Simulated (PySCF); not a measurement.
# C₅H₁₀BClS: a tour of settings

Aim: see how C₅H₁₀BClS (`C#CC[S@+](C)[B@@H-](C)Cl`) answers to the choice of functional, basis, grid and SCF options.

The runs use PySCF 2.14.0, with density-fitted response routines of our own; the level of theory stands in each step. All values are computed, except where a source is named. Atoms count from 0, in the outputs and in this text.

## 1. The starting structure

18 atoms, charge 0, multiplicity 1; geometry from: GFN2-xTB.

Bonds of the start (Å): C0–C1 1.20, C1–C2 1.44, C2–S3 1.84, S3–C4 1.81, S3–B5 2.06, B5–C6 1.61, B5–Cl7 1.83, C0–H8 1.05, C2–H9 1.09, C2–H10 1.09, C4–H11 1.09, C4–H12 1.09, C4–H13 1.09, B5–H14 1.18, C6–H15 1.09, C6–H16 1.09, C6–H17 1.09.

## 2. Nuclear shieldings: PBE0/def2-SVPD

What the job is given:

```
{"job": {"kind": "nmr", "xc": "PBE0", "basis": "def2-SVPD", "pop": true, "scf": {"level_shift": 0.1, "aux": "def2-universal-jkfit"}}, "charge": 0, "multiplicity": 1}
C      3.577492     0.341296     0.215084
C      2.407195     0.578646     0.123728
C      0.995304     0.819262     0.020557
S      0.025688    -0.495476     0.871983
C      0.578763    -1.918766    -0.104655
B     -1.827868    -0.169836     0.045825
C     -2.350403     1.225426     0.645908
Cl    -1.541891    -0.114117    -1.765727
H      4.608304     0.161606     0.286272
H      0.659188     0.832398    -1.019890
H      0.724238     1.751931     0.516236
H      0.246968    -1.785712    -1.131848
H      0.123924    -2.803149     0.329645
H      1.661031    -1.978950    -0.043013
H     -2.407846    -1.151150     0.360857
H     -1.812258     2.090245     0.260206
H     -3.399699     1.376393     0.398022
H     -2.276888     1.246270     1.732496
```

Method: GIAO PBE0/def2-SVPD NMR shielding, non-relativistic, gas phase.

On the command line:

```
OMP_NUM_THREADS=1 python probes_run.py task.json out
```

The driver reads the jobs from task.json and runs them one after another.

Standard output:

```text
final grid: 144464 points
cycle   1  E = -1078.7317818555  dE =  7.171e-01  |g| = 4.413e-01  |ddm| = 1.016e+01
cycle   2  E = -1078.7534252253  dE = -2.164e-02  |g| = 3.803e-01  |ddm| = 2.192e+00
cycle   3  E = -1078.7893859541  dE = -3.596e-02  |g| = 7.800e-02  |ddm| = 8.074e-01
cycle   4  E = -1078.7906663850  dE = -1.280e-03  |g| = 3.842e-02  |ddm| = 2.273e-01
cycle   5  E = -1078.7910063589  dE = -3.400e-04  |g| = 6.559e-03  |ddm| = 1.041e-01
cycle   6  E = -1078.7910194939  dE = -1.313e-05  |g| = 1.353e-03  |ddm| = 1.924e-02
cycle   7  E = -1078.7910200450  dE = -5.511e-07  |g| = 4.600e-04  |ddm| = 5.491e-03
cycle   8  E = -1078.7910201064  dE = -6.142e-08  |g| = 1.651e-04  |ddm| = 1.485e-03
cycle   9  E = -1078.7910201150  dE = -8.613e-09  |g| = 3.815e-05  |ddm| = 4.840e-04
cycle  10  E = -1078.7910201156  dE = -5.928e-10  |g| = 1.065e-05  |ddm| = 1.590e-04
level shift removed, Fock matrix diagonalised once more
converged SCF energy = -1078.7910201156

GIAO shielding tensors (ppm)
atom      isotropic    diamagn.    paramagn.     s11        s22        s33       span
  0 C      123.171     258.703    -135.531     54.644     63.907    250.962    196.317
  1 C      121.548     167.369     -45.821     30.843     38.774    295.027    264.184
  2 C      169.284     261.685     -92.401    152.118    169.312    186.422     34.303
  3 S      524.745    1055.178    -530.432    440.610    490.034    643.593    202.983
  4 C      173.008     234.899     -61.891    159.019    164.854    195.151     36.133
  5 B      109.015     187.661     -78.646     93.151    114.651    119.243     26.091
  6 C      188.522     231.531     -43.009    179.776    184.947    200.842     21.066
  7 Cl     980.373    1145.589    -165.216    920.649    971.546   1048.924    128.275
  8 H       30.235      44.985     -14.750     24.807     25.211     40.688     15.881
  9 H       27.359      33.061      -5.702     20.018     28.093     33.966     13.948
 10 H       28.766      34.209      -5.443     21.556     29.381     35.362     13.807
 11 H       28.426      27.032       1.394     22.052     30.104     33.122     11.070
 12 H       29.941      25.419       4.522     25.250     26.055     38.516     13.266
 13 H       29.241      26.193       3.048     23.151     28.493     36.081     12.930
 14 H       27.946      23.451       4.495     25.161     27.260     31.416      6.255
 15 H       31.893      29.618       2.275     28.123     31.717     35.839      7.715
 16 H       31.135      23.232       7.903     26.746     28.155     38.504     11.758
 17 H       31.798      28.540       3.258     26.837     29.824     38.734     11.897
```

Wall time 58 s (1 thread of Arm Neoverse V2, shared host); peak memory 0.92 GiB.

Shifts follow as δ = σ(reference) − σ, with reference shieldings (ppm) from runs at the same level and on the same kind of geometry: 1H TMS 31.88, 13C TMS 194.1, 11B BF3·OEt2 107.6. The references are single molecules in the gas phase. Atoms listed in one row are averaged.

```tsv
atoms	environment	σ (ppm)	δ (ppm)
C1	alkyne carbon	121.5	72.6
C0	terminal alkyne carbon	123.2	71.0
C2	propargylic sp3 CH2 bonded to S	169.3	24.9
C4	methyl carbon bonded to S	173.0	21.1
C6	methyl carbon bonded to B	188.5	5.6
H9	hydrogen on a propargylic sp3 CH2 bonded to S	27.36	4.52
H14	hydrogen on a boron bonded to C, Cl, S	27.95	3.93
H10	hydrogen on a propargylic sp3 CH2 bonded to S	28.77	3.11
H11, H12, H13	hydrogen on a methyl carbon bonded to S	29.20	2.67
H8	hydrogen on a terminal alkyne carbon	30.24	1.64
H15, H16, H17	hydrogen on a methyl carbon bonded to B	31.61	0.27
S3	sulfur bonded to 2 C, B	525	–
B5	boron bonded to C, Cl, S, H	109.0	-1.4
Cl7	chlorine bonded to B	980	–
```

Charges from the same density, by scheme (e):

```tsv
atoms	IAO	Hirshfeld	ESP fit
C0	-0.22	-0.10	-0.47
C1	-0.03	-0.04	0.15
C2	-0.36	-0.04	-0.37
S3	0.49	0.23	0.11
C4	-0.51	-0.10	-0.50
B5	-0.13	0.01	0.27
C6	-0.56	-0.21	-0.53
Cl7	-0.22	-0.15	-0.30
```

Mulliken charges and Mayer bond orders break down with diffuse functions, so they are left out here.

With diffuse functions Mulliken charges and Mayer bond orders lose their meaning; the other schemes are steadier.

## 3. Indirect couplings: PBE/6-31G*

Settings changed since step 2:

```diff
@@ -1,2 +1,2 @@
-{"job": {"kind": "nmr", "xc": "PBE0", "basis": "def2-SVPD", "pop": true, "scf": {"level_shift": 0.1, "aux": "def2-universal-jkfit"}}, "charge": 0, "multiplicity": 1}
+{"job": {"kind": "j", "xc": "PBE", "basis": "6-31G*"}, "charge": 0, "multiplicity": 1}
 C      3.577492     0.341296     0.215084
```

Method: PBE/6-31G* indirect spin-spin coupling, non-relativistic, gas phase.

Standard output:

```text
coarse grid: 15968 points
cycle   1  E = -1078.9926464239  dE =  6.360e-01  |g| = 7.036e-01  |ddm| = 4.288e+00
cycle   2  E = -1078.8356461948  dE =  1.570e-01  |g| = 1.005e+00  |ddm| = 2.142e+00
cycle   3  E = -1079.1207476219  dE = -2.851e-01  |g| = 2.320e-01  |ddm| = 1.433e+00
cycle   4  E = -1079.1323662813  dE = -1.162e-02  |g| = 1.218e-01  |ddm| = 3.025e-01
cycle   5  E = -1079.1359950250  dE = -3.629e-03  |g| = 2.519e-02  |ddm| = 1.299e-01
cycle   6  E = -1079.1361697616  dE = -1.747e-04  |g| = 6.559e-03  |ddm| = 3.842e-02
cycle   7  E = -1079.1361813048  dE = -1.154e-05  |g| = 1.855e-03  |ddm| = 9.391e-03
cycle   8  E = -1079.1361822442  dE = -9.395e-07  |g| = 4.097e-04  |ddm| = 2.702e-03
final grid: 144464 points
cycle   9  E = -1079.0326568288  dE = -1.812e-05  |g| = 1.658e-02  |ddm| = 4.941e-02
cycle  10  E = -1079.0325411566  dE =  1.157e-04  |g| = 2.629e-02  |ddm| = 4.394e-02
cycle  11  E = -1079.0327310723  dE = -1.899e-04  |g| = 2.262e-03  |ddm| = 2.881e-02
cycle  12  E = -1079.0327323064  dE = -1.234e-06  |g| = 1.112e-03  |ddm| = 3.470e-03
cycle  13  E = -1079.0327326117  dE = -3.054e-07  |g| = 2.845e-04  |ddm| = 1.157e-03
cycle  14  E = -1079.0327326324  dE = -2.063e-08  |g| = 6.929e-05  |ddm| = 3.597e-04
cycle  15  E = -1079.0327326337  dE = -1.313e-09  |g| = 1.477e-05  |ddm| = 1.076e-04
cycle  16  E = -1079.0327326337  dE = -6.639e-11  |g| = 4.171e-06  |ddm| = 2.393e-05
converged SCF energy = -1079.0327326337

Indirect spin-spin couplings (Hz)
  i      j    bonds     total        FC       PSO       DSO        SD
  0 C    1 C    1    183.329   179.294     3.922     0.113         -
  0 C    2 C    2      9.840    10.129    -0.165    -0.123         -
  0 C    3 S    3      1.093     1.231    -0.126    -0.012         -
  0 C    4 C    4      0.154     0.168    -0.009    -0.005         -
  0 C    8 H    1    224.265   224.802    -1.129     0.592         -
  0 C    9 H    3      5.589     5.436     0.515    -0.362         -
  0 C   10 H    3      5.437     5.329     0.511    -0.402         -
  0 C   13 H    5      0.162     0.154    -0.251     0.260         -
  0 C   14 H    5      0.781     0.876     0.134    -0.228         -
  1 C    2 C    1     78.028    79.434    -1.677     0.271         -
  1 C    3 S    2      0.243     0.378    -0.148     0.013         -
  1 C    4 C    3      1.066     1.053    -0.037     0.050         -
  1 C    5 B    3      1.326     1.341     0.016    -0.048     0.018
  1 C    8 H    2     36.171    33.755     3.579    -1.163         -
  1 C    9 H    2     -7.696    -7.640    -0.097     0.041         -
  1 C   10 H    2     -9.517    -9.417    -0.097    -0.003         -
  1 C   12 H    4     -0.243    -0.150     0.128    -0.222         -
  1 C   13 H    4      0.219    -0.058    -0.199     0.476         -
  1 C   14 H    4      0.626     0.748     0.119    -0.242         -
  1 C   16 H    5     -0.228    -0.149     0.124    -0.204         -
  2 C    3 S    1     -8.255    -8.870     0.562     0.052         -
  2 C    4 C    2      0.071     0.026     0.015     0.029         -
  2 C    5 B    2      1.094     1.020     0.012     0.063    -0.001
  2 C    6 C    3      0.555     0.546    -0.028     0.037         -
  2 C    8 H    3      3.751     3.924     0.266    -0.439         -
  2 C    9 H    1    167.246   165.823     0.231     1.192         -
  2 C   10 H    1    161.317   159.805     0.406     1.106         -
  2 C   11 H    3      1.581     1.448    -0.044     0.178         -
  2 C   12 H    3      7.770     7.996     0.183    -0.409         -
  2 C   13 H    3      2.024     1.889    -0.021     0.156         -
  2 C   14 H    3      3.980     4.142     0.108    -0.271         -
  2 C   15 H    4      0.522     0.307    -0.141     0.355         -
  3 S    4 C    1     -8.753    -8.942     0.147     0.043         -
  3 S    5 B    1     -3.976    -4.168    -0.564     0.065     0.691
  3 S    6 C    2      3.056     3.104    -0.060     0.012         -
  3 S    8 H    4     -0.745    -0.677    -0.004    -0.064         -
  3 S    9 H    2     -0.313    -0.416     0.084     0.018         -
  3 S   10 H    2      4.345     4.123     0.211     0.012         -
  3 S   11 H    2     -0.869    -0.822    -0.045    -0.002         -
  3 S   12 H    2      4.963     4.811     0.165    -0.012         -
  3 S   13 H    2      0.265     0.202     0.076    -0.013         -
  3 S   14 H    2      6.393     6.355    -0.013     0.051         -
  3 S   15 H    3      0.309     0.235     0.054     0.020         -
  3 S   16 H    3      7.100     7.109     0.064    -0.073         -
  3 S   17 H    3      1.550     1.502    -0.007     0.056         -
  4 C    5 B    2      0.736     0.735    -0.028     0.044    -0.014
  4 C    6 C    3      1.364     1.403     0.018    -0.058         -
  4 C    9 H    3      1.864     1.692    -0.006     0.178         -
  4 C   10 H    3      4.884     5.108     0.212    -0.436         -
  4 C   11 H    1    153.807   152.511     0.350     0.946         -
  4 C   12 H    1    147.283   145.882     0.561     0.841         -
  4 C   13 H    1    147.856   146.469     0.508     0.879         -
  4 C   14 H    3      1.325     1.208    -0.008     0.125         -
  4 C   15 H    4     -0.174    -0.026     0.095    -0.243         -
  4 C   16 H    4      1.121     1.255     0.129    -0.264         -
  4 C   17 H    4      0.277     0.450     0.080    -0.253         -
  5 B    6 C    1     78.411    78.588    -0.794     0.274     0.344
  5 B    9 H    3      1.102     0.955    -0.208     0.381    -0.026
  5 B   10 H    3     -0.051    -0.095    -0.077     0.137    -0.016
  5 B   11 H    3      1.806     1.661    -0.191     0.359    -0.024
  5 B   12 H    3      0.013    -0.002    -0.055     0.087    -0.016
  5 B   13 H    3      2.750     2.987     0.168    -0.398    -0.007
  5 B   14 H    1    155.224   154.312    -0.931     1.378     0.464
  5 B   15 H    2     -5.904    -5.971    -0.037     0.019     0.084
  5 B   16 H    2     -0.731    -0.950     0.079     0.024     0.116
  5 B   17 H    2     -1.586    -1.729     0.023     0.025     0.095
  6 C   10 H    4      0.289     0.131    -0.119     0.277         -
  6 C   11 H    4     -0.240    -0.141     0.072    -0.171         -
  6 C   12 H    4     -0.238    -0.135     0.094    -0.198         -
  6 C   13 H    4      1.031     1.178     0.146    -0.293         -
  6 C   14 H    2     -0.667    -0.689     0.019     0.003         -
  6 C   15 H    1    130.210   128.061     1.375     0.775         -
  6 C   16 H    1    134.065   132.068     1.299     0.699         -
  6 C   17 H    1    125.218   123.042     1.446     0.730         -
  8 H    9 H    4     -3.560    -3.026     0.808    -1.343         -
  8 H   10 H    4     -3.663    -3.059     0.841    -1.446         -
  8 H   11 H    6     -0.318    -0.020     0.332    -0.630         -
  8 H   12 H    6     -0.407    -0.041     0.400    -0.766         -
  8 H   14 H    6     -0.840    -0.437     0.380    -0.783         -
  8 H   15 H    7     -0.266    -0.023     0.284    -0.526         -
  8 H   16 H    7     -0.363    -0.031     0.388    -0.721         -
  8 H   17 H    7     -0.291    -0.002     0.286    -0.575         -
  9 H   10 H    2    -15.930   -15.711     1.224    -1.443         -
  9 H   11 H    4      1.028     0.056    -1.110     2.082         -
  9 H   12 H    4     -1.184    -0.542     0.672    -1.314         -
  9 H   14 H    4     -0.749    -0.212     0.350    -0.887         -
  9 H   15 H    5      0.697     0.037    -0.726     1.385         -
  9 H   16 H    5     -0.163     0.108     0.360    -0.631         -
  9 H   17 H    5     -0.186     0.073     0.323    -0.582         -
 10 H   11 H    4     -1.012    -0.396     0.696    -1.312         -
 10 H   12 H    4      1.118     2.114     0.923    -1.919         -
 10 H   13 H    4     -0.885    -0.210     0.762    -1.436         -
 10 H   14 H    4     -1.109    -0.521     0.503    -1.091         -
 10 H   15 H    5      1.164    -0.013    -1.321     2.498         -
 10 H   17 H    5      0.420     0.028    -0.471     0.862         -
 11 H   12 H    2    -13.773   -13.157     1.366    -1.983         -
 11 H   13 H    2    -11.504   -10.884     1.328    -1.948         -
 11 H   15 H    5     -0.370     0.027     0.245    -0.642         -
 11 H   16 H    5     -0.391     0.072     0.420    -0.882         -
 11 H   17 H    5     -0.581    -0.043     0.447    -0.985         -
 12 H   13 H    2    -14.208   -13.426     1.450    -2.231         -
 12 H   14 H    4      0.587     0.064    -0.549     1.072         -
 12 H   15 H    5     -0.536     0.056     0.517    -1.109         -
 12 H   16 H    5     -0.523    -0.130     0.423    -0.817         -
 12 H   17 H    5     -0.424    -0.029     0.248    -0.644         -
 13 H   14 H    4     -0.815    -0.229     0.619    -1.205         -
 13 H   15 H    5     -0.615    -0.075     0.462    -1.002         -
 13 H   16 H    5      0.533     1.123     0.614    -1.204         -
 13 H   17 H    5     -0.495     0.122     0.465    -1.082         -
 14 H   15 H    3      7.482     8.197     1.081    -1.797         -
 14 H   16 H    3      3.725     3.671     0.105    -0.051         -
 14 H   17 H    3      0.970     0.947     0.177    -0.154         -
 15 H   16 H    2    -15.539   -14.884     1.451    -2.105         -
 15 H   17 H    2    -13.577   -12.921     1.468    -2.124         -
 16 H   17 H    2    -16.136   -15.406     1.527    -2.257         -
```

It took 36 s on 1 thread of Arm Neoverse V2, shared host; peak memory 0.53 GiB.

The basis is not made for couplings: without tight functions at the nuclei these values are rough.

Beyond four bonds or across contacts, the largest of 1 Hz or more: H10–H15 1.2 Hz.

Couplings of 1 Hz or more over one to four bonds, nine at most for each number, with means over like pairs (isotopes 11B, 13C, 1H, 33S):

```tsv
pair	bonds	J (Hz)	Fermi contact (Hz)	dihedral (°)
C0–H8	1	224.3	224.8	–
C0–C1	1	183.3	179.3	–
C2–H9	1	167.2	165.8	–
C2–H10	1	161.3	159.8	–
B5–H14	1	155.2	154.3	–
C4–H11	1	149.6	148.3	–
C6–H15	1	129.8	127.7	–
B5–C6	1	78.4	78.6	–
C1–C2	1	78.0	79.4	–
C1–H8	2	36.2	33.8	–
H9–H10	2	-15.9	-15.7	–
H15–H16	2	-15.1	-14.4	–
H11–H12	2	-13.2	-12.5	–
C0–C2	2	9.8	10.1	–
C1–H10	2	-9.5	-9.4	–
C1–H9	2	-7.7	-7.6	–
S3–H14	2	6.4	6.4	–
S3–H10	2	4.3	4.1	–
C0–H9	3	5.6	5.4	–
C0–H10	3	5.4	5.3	–
C4–H10	3	4.9	5.1	179
H14–H15	3	4.1	4.3	–
C2–H14	3	4.0	4.1	167
C2–H11	3	3.8	3.8	–
C2–H8	3	3.8	3.9	–
S3–H15	3	3.0	2.9	–
C4–H9	3	1.9	1.7	61
H8–H10	4	-3.7	-3.1	–
H8–H9	4	-3.6	-3.0	–
H10–H14	4	-1.1	-0.5	–
```

Means hide unlike values in this fixed geometry: H14–H15 from 1.0 to 7.5 Hz; C2–H11 from 1.6 to 7.8 Hz; S3–H15 from 0.3 to 7.1 Hz. They hold only if the pairs exchange fast.

The spin-dipole term was solved for some atoms only; pairs without it lack that part.

The response was solved for the nuclei of B, C, H alone, so couplings that need other nuclei can be missing.

Quadrupole couplings from the field gradients of the same density:

```tsv
atom	isotope	eQq/h (MHz)	η
Cl7	35Cl	-37.7	0.27
S3	33S	31.6	0.65
B5	11B	-2.328	0.83
```

Shifts (PBE0/def2-SVPD, unscaled) and these couplings together give the proton spectrum at 600 MHz below. Couplings to quadrupolar nuclei are left out.

1H NMR δ 4.52 (dd, J = 15.9, 3.6 Hz, 1H), 3.93 (br, 1H), 3.11 (dd, J = 15.9, 3.7 Hz, 1H), 2.67 (s, 3H), 1.64 (t, J = 3.6 Hz, 1H), 0.27 (m, 3H).

## 4. NMR shieldings: wB97X-D/def2-SVP in chloroform

Settings changed since step 3:

```diff
@@ -1,2 +1,2 @@
-{"job": {"kind": "j", "xc": "PBE", "basis": "6-31G*"}, "charge": 0, "multiplicity": 1}
+{"job": {"kind": "nmr", "xc": "wB97X-D", "basis": "def2-SVP", "solvent": "chloroform", "pop": false}, "charge": 0, "multiplicity": 1}
 C      3.577492     0.341296     0.215084
```

Level: GIAO wB97X-D/def2-SVP NMR shielding, non-relativistic, IEF-PCM chloroform.

Standard output:

```text
coarse grid: 15968 points
cycle   1  E = -1079.0793516833  dE =  9.648e-01  |g| = 4.304e-01  |ddm| = 4.333e+00
cycle   2  E = -1079.1111715835  dE = -3.182e-02  |g| = 3.142e-01  |ddm| = 9.859e-01
cycle   3  E = -1079.1348424804  dE = -2.367e-02  |g| = 7.276e-02  |ddm| = 3.701e-01
cycle   4  E = -1079.1359307634  dE = -1.088e-03  |g| = 3.868e-02  |ddm| = 1.014e-01
cycle   5  E = -1079.1363099118  dE = -3.791e-04  |g| = 4.599e-03  |ddm| = 3.886e-02
cycle   6  E = -1079.1363170792  dE = -7.167e-06  |g| = 1.168e-03  |ddm| = 9.575e-03
final grid: 144464 points
cycle   7  E = -1079.2627460815  dE = -1.182e-04  |g| = 4.738e-03  |ddm| = 5.627e-02
cycle   8  E = -1079.2627510158  dE = -4.934e-06  |g| = 2.723e-03  |ddm| = 1.161e-02
cycle   9  E = -1079.2627528362  dE = -1.820e-06  |g| = 5.645e-04  |ddm| = 3.766e-03
cycle  10  E = -1079.2627529356  dE = -9.940e-08  |g| = 3.245e-04  |ddm| = 1.318e-03
cycle  11  E = -1079.2627529627  dE = -2.706e-08  |g| = 9.655e-05  |ddm| = 3.940e-04
cycle  12  E = -1079.2627529656  dE = -2.859e-09  |g| = 2.075e-05  |ddm| = 1.583e-04
cycle  13  E = -1079.2627529658  dE = -2.779e-10  |g| = 5.585e-06  |ddm| = 7.826e-05
converged SCF energy = -1079.2627529658

GIAO shielding tensors (ppm)
atom      isotropic    diamagn.    paramagn.     s11        s22        s33       span
  0 C      120.351     262.852    -142.501     50.045     58.938    252.071    202.026
  1 C      121.433     251.589    -130.155     31.497     37.049    295.754    264.257
  2 C      172.825     254.510     -81.686    154.971    172.074    191.429     36.459
  3 S      543.900    1057.235    -513.335    452.515    517.299    661.885    209.370
  4 C      175.802     249.611     -73.809    161.467    166.328    199.611     38.145
  5 B      111.130     188.056     -76.926     95.461    116.013    121.918     26.457
  6 C      191.624     243.467     -51.843    182.979    189.215    202.678     19.699
  7 Cl    1012.022    1148.572    -136.550    940.943   1009.591   1085.534    144.591
  8 H       30.017      34.783      -4.767     24.472     24.819     40.759     16.287
  9 H       27.952      31.969      -4.018     20.570     29.100     34.185     13.615
 10 H       28.961      30.198      -1.237     21.661     29.358     35.863     14.201
 11 H       29.008      31.613      -2.605     22.481     30.753     33.790     11.310
 12 H       29.950      29.923       0.026     25.004     26.001     38.845     13.840
 13 H       29.470      30.915      -1.445     23.217     28.539     36.653     13.436
 14 H       28.516      31.298      -2.782     25.744     27.706     32.099      6.355
 15 H       32.005      30.954       1.051     28.031     31.831     36.153      8.122
 16 H       31.445      27.659       3.787     26.944     28.320     39.072     12.127
 17 H       31.922      29.948       1.974     26.887     29.971     38.907     12.020
```

Run time: 36 s. Hardware: 1 thread of Arm Neoverse V2, shared host; peak memory 0.96 GiB.

This run: σ C0 120.4, C1 121.4, C2 172.8, C4 175.8, H9 27.95, H14 28.52 ppm.

(Continued in part 2 of 2.)
